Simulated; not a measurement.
# Re3I: a trial structure relaxed, part 2 of 2

Where does Re3I go from the start given, Li3N type (P6/mmm, No. 191)?

DFT PBE, scalar-relativistic, plane waves, PAW.

## (4) Relaxing cell and atoms

input.yaml reads:

```yaml
crystal:
  lattice:
    - [4.6437665298, 0.0, 0.0]
    - [-2.3218832649, 4.0216197841, 0.0]
    - [0.0, 0.0, 5.0425317404]
  atoms:
    - { symbol: Re, position: [0.0, 0.0, 0.5], spin: 1.95 }
    - { symbol: Re, position: [0.3333333333, 0.6666666667, 0.0], spin: -0.36 }
    - { symbol: Re, position: [0.6666666667, 0.3333333333, 0.0], spin: -0.36 }
    - { symbol: I, position: [0.0, 0.0, 0.0] }
basis:
  ecutwfc: 420
kpoints:
  mp_grid: { grid: [12, 12, 10] }
hamiltonian:
  xc: pbe
scf:
  occupations: { method: gaussian, width: 0.1 }
output:
  forces: true
  stress: true
  eigenvalues: true
  populations: true
magnetization:
  spin_polarized: true
relax:
  adjacent_minimum: "off"
  f_tol: 0.01
  max_steps: 80
  cell: { stress_tol: 0.05 }
```

Run with:

```console
$ dft run input.yaml --threads 1 --pin off --max-ram 2560MiB --backend cpu --events-out ev --progress --plain --runs-dir out
```

What it wrote, shortened:

```text
Warning: RAYON_NUM_THREADS=1 ignored (pool sized by the plan → 1); use --threads N
[...]
Pseudopotentials: kind: paw
Pseudopotential: Re, paw, valence charge 15, recommended cutoff 420 eV (normal), Re.paw
Pseudopotential: I, paw, valence charge 17, recommended cutoff 420 eV (normal), I.paw
Functional definition: PBE
[...]
Crystal: 4 atoms, lattice volume = 94.172 Å³
Basis set: ecut = 420 eV, 1871 PW (Γ), exchange–correlation on 64×64×72 points (8 copies of the dense FFT grid, shifted against one another)
Bands: 39, of which v1, the nominal top of the filled ones, is band 31 counted from 1 (30 counted from 0)
Symmetry: 24 space group operations
Space group: P6/mmm (ITA 191), of the structure as read, at distance tolerance 4.5e-5 Å
Magnetic group: BNS 191.233 (UNI 1463), of the structure as read, at distance tolerance 4.5e-5 Å
k-points: 114 of 1440
[...]
Starting moments: Σ|m| = 2.67 μB on 3 of 4 sites
[...]
  F+E_penalty+E_count = -40104.87014409 eV   max|allowed force component| = 1.480e-16 eV/Å   (the final SCF, on the basis selected at the relaxed cell)
  cell:  # Å, volume = 94.3519 Å³
    - [4.644604581606878, 3.276319677262667e-34, -4.914479515894001e-35]
    - [-2.322302290803439, 4.022345558205151, 5.294615829375303e-35]
    - [-1.7788303802715474e-35, 3.5576607605430947e-35, 5.050360947625551]
  atoms:
    - { symbol: Re, position: [9.710553580233124e-35, 4.9884800978634244e-36, 0.5] }
    - { symbol: Re, position: [0.33333333333333337, 0.6666666666666669, 1.5914045790373e-36] }
    - { symbol: Re, position: [0.6666666666666667, 0.33333333333333337, -4.7742137371118985e-36] }
    - { symbol: I, position: [-3.157291426015266e-35, -6.983872137008793e-36, 1.5914045790372996e-36] }
--- Löwdin populations: 4 sites ---
  site symbol       q [e]    m [muB]
     0     Re     14.9419     2.6904
     1     Re     15.0842    -0.3782
     2     Re     15.0842    -0.3782
     3      I     16.1440     0.0092
  spilling = 0.012028 (of n_electrons = 62.000000)
```

Wall time 3.1 min (1 thread of Arm Neoverse V1, shared host); peak memory 0.81 GiB.

Step by step:

| step | energy from step 1 (eV/cell) | largest force component (eV/Å) | pressure (GPa) | volume (Å³) |
| --- | --- | --- | --- | --- |
| 1 | 0.0000 | 0.0000 | 0.10 | 94.17 |
| 2 | 0.0000 | 0.0000 | -0.02 | 94.35 |
| 3 | -0.0001 | 0.0000 | -0.02 | 94.35 |

Step 1 is the start. Step 3 repeats the geometry before it on a plane-wave basis chosen anew for that cell, so its energy need not be comparable with the rows above.

|  | before | after | change |
| --- | --- | --- | --- |
| a (Å) | 4.644 | 4.645 | 0.0 % |
| b (Å) | 4.644 | 4.645 | 0.0 % |
| c (Å) | 5.043 | 5.050 | +0.2 % |
| volume (Å³/atom) | 23.54 | 23.59 | +0.2 % |
| shortest distance (Å) | 2.521 | 2.525 | +0.2 % |
| space group (0.01 Å) | P6/mmm | P6/mmm | same |

Forces and stress were held to the start's 24 operations: a distortion of lower symmetry was not tested.

By site:

```csv
atom,moment in the atom's sphere (μB),Löwdin electrons
Re1,1.85,14.94
Re2,-0.24,15.08
Re3,-0.24,15.08
I4,0.00,16.14
```

The Löwdin counts miss 0.75 of the 62 electrons, which the atomic orbitals do not span, so they are no charges.

## (5) Changed: mp_grid.grid [8, 8, 7], xc rpbe, pseudopotentials.kind paw, pseudopotentials.source jth, ecutwfc left out

input.yaml reads:

```yaml
crystal:
  lattice:
    - [4.6446045816, 0.0, 0.0]
    - [-2.3223022908, 4.0223455582, 0.0]
    - [0.0, 0.0, 5.0503609476]
  atoms:
    - { symbol: Re, position: [0.0, 0.0, 0.5], spin: 1.95 }
    - { symbol: Re, position: [0.3333333333, 0.6666666667, 0.0], spin: -0.36 }
    - { symbol: Re, position: [0.6666666667, 0.3333333333, 0.0], spin: -0.36 }
    - { symbol: I, position: [0.0, 0.0, 0.0] }
kpoints:
  mp_grid: { grid: [8, 8, 7] }
hamiltonian:
  xc: rpbe
  pseudopotentials: { kind: paw, source: jth }
scf:
  occupations: { method: gaussian, width: 0.1 }
output:
  forces: true
  eigenvalues: true
  stress: true
magnetization:
  spin_polarized: true
```

Run with:

```console
$ dft run input.yaml --threads 1 --pin off --max-ram 2560MiB --backend cpu --events-out ev --progress --plain --runs-dir out
```

What it wrote, shortened:

```text
Warning: <dir> the checks of this Re dataset prove no rule for summing its radial tables, as where they were carried onto another mesh than they were made on, and Gregory's rule is taken, under which a leading mesh point left out moves its sums only by what lay on the interval it spanned. [...]
Warning: <dir> the checks of this I dataset prove no rule for summing its radial tables, as where they were carried onto another mesh than they were made on, and Gregory's rule is taken, under which a leading mesh point left out moves its sums only by what lay on the interval it spanned. [...]
Warning: RAYON_NUM_THREADS=1 ignored (pool sized by the plan → 1); use --threads N
[...]
[... 1 set-up line as earlier in the session ...]
Pseudopotential: Re, paw, valence charge 15, recommended cutoff 1290 eV (normal), Re.paw
Pseudopotential: I, paw, valence charge 7, recommended cutoff 480 eV (normal), I.paw
Functional definition: RPBE
[...]
Crystal: 4 atoms, lattice volume = 94.352 Å³
Basis set: ecut = 1290 eV, 9911 PW (Γ), exchange–correlation on 120×120×120 points (8 copies of the dense FFT grid, shifted against one another)
[...]
SCF iter  13: F=-37665.789080 eV  HF=-37665.789080 eV  |F-HF|=3.25e-8  |Δ(HF+E_count)|=   1.32e-8  Δρ=2.24e-6 (↑1.66e-6 ↓2.24e-6)  dr2=3.92e-8  dr2_m=1.74e-10  M=2.095 μB ∫|m|=3.792 μB  ethr=5.32e-11  ⟨swp⟩=6.7  Hψ=10644  notcnv=0
[...]
SCF converged after 13 iterations
Magnetization: 2.0951 μB (27.0475 up, 24.9525 down)
Absolute magnetization: 3.7873 μB (∫|ρ↑−ρ↓|, with the PAW one-centre terms)
Spin contamination: 0.8089 ħ² per cell (⟨S²⟩ above its minimum at these occupations)
Per-site moments (μB) at R_I (Å): [(2.0467536421924435, 1.0416369454424999), (-0.26876084855205024, 1.106145028504889), (-0.2687608485520502, 1.106145028504889), (-0.0031084816388473853, 1.0416369454424999)]
Free energy (F): -37665.789080 eV
[...]
E sigma→0 (E₀):  -37665.776135 eV
Entropy (-TS):   -0.025891 eV (-6.473 meV/atom)
Fermi energy:    13.494653 eV
[...]
--- Forces (eV/Å), atoms counted from 1 ---
  atom   1  Re     0.00000000    -0.00000000     0.00000000
  atom   2  Re    -0.00000000     0.00000000    -0.00000000
  atom   3  Re     0.00000000    -0.00000000     0.00000000
  atom   4  I     -0.00000000     0.00000000    -0.00000000
[...]
--- Stress (GPa, compression-positive) ---
        4.689577      -0.000000       0.000000
       -0.000000       4.689577      -0.000000
        0.000000      -0.000000       5.984176
  P = ⅓ Tr σ = 5.1211 GPa (51.211 kbar)
--- Band table (eV; the first three rows and the last of 80) ---
[...]
```

Wall time 78 s (1 thread of Arm Neoverse V1, shared host); peak memory 1.2 GiB.

```csv
run,ending,energy change,pressure (GPa),gap (eV),abs. moment (μB),force (eV/Å),cycles,time
step 4,converged,-,0.0,0.00,3.42,0.00,-,3.1 min
variant,converged,not comparable,5.1,0.00,3.79,0.00,13,78 s
```

A change of functional and potentials puts the total energy on another scale; the pressure goes from 0.0 to 5.1 GPa and the absolute moment goes from 3.42 to 3.79 μB. The k-point mesh and cutoff changed too.

## (6) Results

The summary covers parts 1 to 2. Changes of volume or cell count from the first structure of part 1.

Formation energies count from the elements, computed with the same settings in runs not shown here.

| quantity | value |
| --- | --- |
| cell | a = 4.645 Å, b = 4.645 Å, c = 5.050 Å, α = 90.00°, β = 90.00°, γ = 120.00° |
| space group | P6/mmm (No. 191) |
| volume | 23.59 Å³/atom |
| gap on the mesh | none (metal) |
| formation energy from the elements | +3.071 eV/atom |
| largest moment | 1.85 μB |

In words: The space group stayed P6/mmm, and from the first guess the volume went from 22.39 to 23.59 Å³/atom. The formation energy of +3.07 eV/atom is positive, so the elements lie lower than this structure; another structure of the compound can lie lower. The runs treat I, Re without spin-orbit coupling.
